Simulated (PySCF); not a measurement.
# C₈H₁₀: runs on many settings

Aim: see how C₈H₁₀ (`C#CC1CC2(CC2)C1`) answers to the choice of functional, basis, grid and SCF options, and what happens with inputs that are wrong on purpose.

Programs: PySCF 2.14.0, with density-fitted response routines of our own. Each step states its level of theory. These are calculated values for one molecule, in the gas phase or a continuum, unless marked as measured. Atoms are numbered from 0 throughout.

**1. Starting geometry**

18 atoms, charge 0, multiplicity 1; geometry from: GFN2-xTB.

Bonds of the start (Å): C0–C1 1.20, C1–C2 1.44, C2–C3 1.55, C3–C4 1.52, C4–C5 1.49, C5–C6 1.50, C4–C7 1.52, C7–C2 1.55, C6–C4 1.49, C0–H8 1.05, C2–H9 1.09, C3–H10 1.09, C3–H11 1.09, C5–H12 1.08, C5–H13 1.08, C6–H14 1.08, C6–H15 1.08, C7–H16 1.09, C7–H17 1.09.

**2. Spin-spin couplings: mPW1PW91/pcSseg-0 in water**

Job settings and geometry (Å):

```
{"job": {"kind": "j", "xc": "mPW1PW91", "basis": "pcSseg-0", "solvent": "water"}, "charge": 0, "multiplicity": 1}
C      3.318751    -0.953361     0.721492
C      2.424881    -0.351656     0.199518
C      1.317093     0.347035    -0.401522
C      0.293704     0.945842     0.595134
C     -0.794473     0.121003    -0.071538
C     -2.164934     0.587146    -0.437551
C     -1.983185    -0.501797     0.582772
C      0.206479    -0.556702    -0.992109
H      4.113380    -1.471149     1.169332
H      1.692079     1.081704    -1.117451
H      0.168494     2.025944     0.528828
H      0.486746     0.672073     1.632070
H     -2.484011     1.560247    -0.093422
H     -2.556813     0.317326    -1.407525
H     -2.250111    -1.510895     0.305492
H     -2.177838    -0.267872     1.618952
H      0.026523    -0.422034    -2.057951
H      0.354476    -1.616534    -0.786175
```

Level: mPW1PW91/pcSseg-0 indirect spin-spin coupling, non-relativistic, IEF-PCM water.

Started as:

```console
$ OMP_NUM_THREADS=1 python probes_run.py task.json out
```

The driver reads the jobs from task.json and runs them one after another.

The log of the run:

```text
coarse grid: 14888 points
cycle   1  E = -310.0003609312  dE =  1.234e+00  |g| = 2.832e-01  |ddm| = 4.613e+00
cycle   2  E = -310.0089337210  dE = -8.573e-03  |g| = 2.392e-01  |ddm| = 6.799e-01
cycle   3  E = -310.0227687253  dE = -1.384e-02  |g| = 5.585e-02  |ddm| = 2.967e-01
cycle   4  E = -310.0232546995  dE = -4.860e-04  |g| = 3.491e-02  |ddm| = 1.111e-01
cycle   5  E = -310.0235504828  dE = -2.958e-04  |g| = 6.167e-03  |ddm| = 4.200e-02
cycle   6  E = -310.0235602166  dE = -9.734e-06  |g| = 5.596e-04  |ddm| = 8.059e-03
final grid: 143384 points
cycle   7  E = -309.9810206559  dE = -2.522e-05  |g| = 3.540e-03  |ddm| = 3.513e-02
cycle   8  E = -309.9810208032  dE = -1.472e-07  |g| = 3.491e-03  |ddm| = 8.727e-03
cycle   9  E = -309.9810238688  dE = -3.066e-06  |g| = 5.823e-04  |ddm| = 4.745e-03
cycle  10  E = -309.9810239450  dE = -7.618e-08  |g| = 1.818e-04  |ddm| = 7.368e-04
cycle  11  E = -309.9810239528  dE = -7.787e-09  |g| = 4.703e-05  |ddm| = 2.926e-04
cycle  12  E = -309.9810239534  dE = -5.743e-10  |g| = 7.846e-06  |ddm| = 8.253e-05
converged SCF energy = -309.9810239534

Indirect spin-spin couplings (Hz)
  i      j    bonds     total        FC       PSO       DSO        SD
  0 C    1 C    1    347.975   341.248     6.608     0.119         -
  0 C    2 C    2     10.734    11.287    -0.434    -0.120         -
  0 C    3 C    3      8.782     8.625     0.207    -0.050         -
  0 C    4 C    4     -0.581    -0.516    -0.018    -0.047         -
  0 C    7 C    3      8.770     8.613     0.207    -0.050         -
  0 C    8 H    1    253.867   254.228    -0.946     0.584         -
  0 C    9 H    3      8.001     7.981     0.438    -0.417         -
  0 C   11 H    4     -0.462    -0.358    -0.076    -0.027         -
  0 C   17 H    4     -0.463    -0.359    -0.076    -0.028         -
  1 C    2 C    1    141.132   142.709    -1.850     0.273         -
  1 C    3 C    2    -12.377   -12.201    -0.215     0.038         -
  1 C    4 C    3      8.976     8.936     0.050    -0.010         -
  1 C    5 C    4      0.335     0.345     0.046    -0.056         -
  1 C    7 C    2    -12.376   -12.199    -0.215     0.038         -
  1 C    8 H    2     29.576    26.224     4.514    -1.161         -
  1 C    9 H    2    -17.763   -17.621    -0.119    -0.023         -
  1 C   10 H    3      3.991     4.115     0.106    -0.230         -
  1 C   11 H    3      9.057     8.832    -0.038     0.264         -
  1 C   16 H    3      3.993     4.117     0.106    -0.230         -
  1 C   17 H    3      9.048     8.822    -0.038     0.264         -
  2 C    3 C    1     65.016    63.393     1.358     0.266         -
  2 C    4 C    2    -19.311   -19.359    -0.064     0.112         -
  2 C    5 C    3      2.837     2.890    -0.004    -0.048         -
  2 C    6 C    3      5.572     5.657    -0.026    -0.058         -
  2 C    7 C    1     65.036    63.412     1.358     0.266         -
  2 C    8 H    3      4.481     4.756     0.164    -0.438         -
  2 C    9 H    1    152.500   150.114     1.201     1.185         -
  2 C   10 H    2     -6.885    -7.155     0.326    -0.057         -
  2 C   11 H    2     -7.515    -7.803     0.327    -0.038         -
  2 C   12 H    4     -0.435    -0.344     0.113    -0.204         -
  2 C   13 H    4     -0.435    -0.344     0.113    -0.204         -
  2 C   14 H    4     -0.582    -0.458     0.114    -0.239         -
  2 C   15 H    4     -0.583    -0.458     0.114    -0.239         -
  2 C   16 H    2     -6.905    -7.174     0.326    -0.056         -
  2 C   17 H    2     -7.522    -7.810     0.326    -0.038         -
  3 C    4 C    1     84.924    83.849     0.777     0.297         -
  3 C    5 C    2     -3.247    -3.155    -0.082    -0.010         -
  3 C    6 C    2     -3.248    -3.170    -0.067    -0.011         -
  3 C    7 C    2    -12.985   -12.986    -0.053     0.054         -
  3 C    8 H    4     -3.129    -3.001     0.108    -0.236         -
  3 C    9 H    2     -8.501    -8.775     0.341    -0.067         -
  3 C   10 H    1    147.387   145.344     1.028     1.015         -
  3 C   11 H    1    145.299   143.236     1.014     1.049         -
  3 C   12 H    3      6.231     6.166     0.003     0.062         -
  3 C   13 H    3      2.884     3.078     0.163    -0.357         -
  3 C   14 H    3      2.913     3.106     0.163    -0.357         -
  3 C   15 H    3      6.220     6.154     0.005     0.061         -
  3 C   16 H    3      4.178     4.412     0.120    -0.354         -
  3 C   17 H    3      2.081     2.281     0.077    -0.277         -
  4 C    5 C    1     45.074    45.743    -0.937     0.269         -
  4 C    6 C    1     45.402    46.076    -0.943     0.269         -
  4 C    7 C    1     84.961    83.887     0.777     0.297         -
  4 C    8 H    5      0.182     0.327     0.053    -0.198         -
  4 C    9 H    3      3.129     3.243     0.051    -0.165         -
  4 C   10 H    2     -9.224    -9.505     0.286    -0.004         -
  4 C   11 H    2     -9.808   -10.125     0.284     0.033         -
  4 C   12 H    2     -5.134    -5.102     0.103    -0.135         -
  4 C   13 H    2     -5.125    -5.092     0.103    -0.136         -
  4 C   14 H    2     -5.209    -5.180     0.103    -0.133         -
  4 C   15 H    2     -5.218    -5.189     0.103    -0.132         -
  4 C   16 H    2     -9.228    -9.509     0.285    -0.004         -
  4 C   17 H    2     -9.788   -10.105     0.284     0.032         -
  5 C    6 C    1     33.510    33.750    -0.446     0.207         -
  5 C    7 C    2     -3.253    -3.161    -0.082    -0.010         -
  5 C    8 H    6     -0.176    -0.049     0.075    -0.201         -
  5 C    9 H    4     -0.233    -0.141     0.071    -0.163         -
  5 C   10 H    3      6.219     6.188    -0.019     0.050         -
  5 C   11 H    3      3.483     3.677     0.094    -0.288         -
  5 C   12 H    1    168.275   166.128     1.214     0.933         -
  5 C   13 H    1    168.322   166.176     1.214     0.932         -
  5 C   14 H    2     -5.256    -5.189     0.221    -0.289         -
  5 C   15 H    2     -5.255    -5.188     0.221    -0.289         -
  5 C   16 H    3      6.227     6.196    -0.019     0.050         -
  5 C   17 H    3      3.480     3.675     0.094    -0.288         -
  6 C    7 C    2     -3.246    -3.168    -0.067    -0.011         -
  6 C    9 H    4     -0.346    -0.139     0.158    -0.365         -
  6 C   10 H    3      2.357     2.522     0.093    -0.258         -
  6 C   11 H    3      6.350     6.327    -0.026     0.049         -
  6 C   12 H    2     -5.255    -5.190     0.224    -0.289         -
  6 C   13 H    2     -5.253    -5.189     0.224    -0.289         -
  6 C   14 H    1    168.316   166.155     1.226     0.934         -
  6 C   15 H    1    168.263   166.102     1.227     0.934         -
  6 C   16 H    3      2.358     2.523     0.093    -0.258         -
  6 C   17 H    3      6.351     6.328    -0.025     0.049         -
  7 C    8 H    4     -3.125    -2.996     0.108    -0.237         -
  7 C    9 H    2     -8.495    -8.769     0.341    -0.068         -
  7 C   10 H    3      4.180     4.414     0.120    -0.354         -
  7 C   11 H    3      2.080     2.280     0.077    -0.277         -
  7 C   12 H    3      2.890     3.083     0.163    -0.357         -
  7 C   13 H    3      6.228     6.164     0.003     0.062         -
  7 C   14 H    3      6.227     6.161     0.005     0.061         -
  7 C   15 H    3      2.914     3.108     0.163    -0.357         -
  7 C   16 H    1    147.292   145.249     1.028     1.015         -
  7 C   17 H    1    145.381   143.319     1.014     1.049         -
  8 H    9 H    4     -3.758    -2.764     0.511    -1.505         -
  8 H   10 H    5     -0.622     0.070     0.381    -1.073         -
  8 H   11 H    5     -0.253     0.206     0.065    -0.525         -
  8 H   12 H    7     -0.459    -0.022     0.291    -0.728         -
  8 H   13 H    7     -0.459    -0.022     0.291    -0.729         -
  8 H   14 H    7     -0.325    -0.011     0.157    -0.471         -
  8 H   15 H    7     -0.325    -0.011     0.157    -0.471         -
  8 H   16 H    5     -0.622     0.071     0.381    -1.074         -
  8 H   17 H    5     -0.253     0.207     0.065    -0.526         -
  9 H   10 H    3      7.428     7.196    -0.204     0.435         -
  9 H   11 H    3      3.329     4.519     0.926    -2.116         -
  9 H   12 H    5     -0.315    -0.014     0.260    -0.561         -
  9 H   13 H    5     -0.315    -0.014     0.260    -0.561         -
  9 H   14 H    5     -0.641     0.053     0.644    -1.338         -
  9 H   15 H    5     -0.641     0.053     0.644    -1.338         -
  9 H   16 H    3      7.431     7.199    -0.205     0.437         -
  9 H   17 H    3      3.323     4.513     0.926    -2.116         -
 10 H   11 H    2    -13.465   -12.562     0.973    -1.876         -
 10 H   13 H    4     -0.853    -0.226     0.425    -1.053         -
 10 H   14 H    4     -0.957     0.029     0.793    -1.779         -
 10 H   15 H    4     -0.767    -0.473     0.161    -0.455         -
 10 H   16 H    4     -0.257     0.410     0.510    -1.177         -
 10 H   17 H    4     -2.080    -0.863     0.976    -2.193         -
 11 H   12 H    4     -0.921    -0.522     0.246    -0.645         -
 11 H   13 H    4     -0.888     0.099     0.795    -1.782         -
 11 H   14 H    4     -0.779    -0.199     0.372    -0.952         -
 11 H   16 H    4     -2.080    -0.864     0.976    -2.193         -
 11 H   17 H    4     -0.472    -0.038     0.284    -0.718         -
 12 H   13 H    2     -9.970    -8.643     1.349    -2.676         -
 12 H   14 H    3      2.506     4.094     1.052    -2.639         -
 12 H   15 H    3      6.764     6.976     0.038    -0.251         -
 12 H   16 H    4     -0.853    -0.225     0.425    -1.053         -
 12 H   17 H    4     -0.888     0.099     0.795    -1.782         -
 13 H   14 H    3      6.761     6.974     0.039    -0.252         -
 13 H   15 H    3      2.500     4.088     1.051    -2.639         -
 13 H   17 H    4     -0.922    -0.523     0.247    -0.647         -
 14 H   15 H    2    -10.016    -8.687     1.348    -2.678         -
 14 H   16 H    4     -0.768    -0.473     0.161    -0.456         -
 15 H   16 H    4     -0.958     0.027     0.793    -1.779         -
 15 H   17 H    4     -0.778    -0.198     0.372    -0.953         -
 16 H   17 H    2    -13.454   -12.551     0.973    -1.877         -
```

It took 27 s on 1 thread of Intel Xeon Platinum 8259CL at 2.50GHz, shared host; peak memory 0.64 GiB.

This basis has no tight s functions, so the Fermi-contact terms are rough.

A choice of the couplings up to four bonds, sorted by the number of bonds, with means over like pairs; isotopes 13C, 1H:

```csv
pair,bonds,J (Hz),Fermi contact (Hz),dihedral (°)
C0–C1,1,348.0,341.2,–
C0–H8,1,253.9,254.2,–
C5–H12,1,168.3,166.2,–
C6–H14,1,168.3,166.1,–
C2–H9,1,152.5,150.1,–
C3–H10,1,147.3,145.3,–
C3–H11,1,145.3,143.3,–
C1–C2,1,141.1,142.7,–
C3–C4,1,84.9,83.9,–
C1–H8,2,29.6,26.2,–
C2–C4,2,-19.3,-19.4,–
C1–H9,2,-17.8,-17.6,–
H10–H11,2,-13.5,-12.6,–
C3–C7,2,-13.0,-13.0,–
C1–C3,2,-12.4,-12.2,–
C0–C2,2,10.7,11.3,–
H14–H15,2,-10.0,-8.7,–
H12–H13,2,-10.0,-8.6,–
C1–H11,3,9.1,8.8,-6
C1–C4,3,9.0,8.9,–
C0–C3,3,8.8,8.6,–
C0–H9,3,8.0,8.0,–
H9–H10,3,7.4,7.2,-7
H12–H15,3,6.8,7.0,0
C6–H11,3,6.4,6.3,30
C3–H12,3,6.2,6.2,-9
C3–H15,3,6.2,6.2,7
H8–H9,4,-3.8,-2.8,–
C3–H8,4,-3.1,-3.0,–
H10–H17,4,-2.1,-0.9,–
```

The spin-dipole term was not solved, so all couplings lack that part.

(Continued in part 2 of 2.)
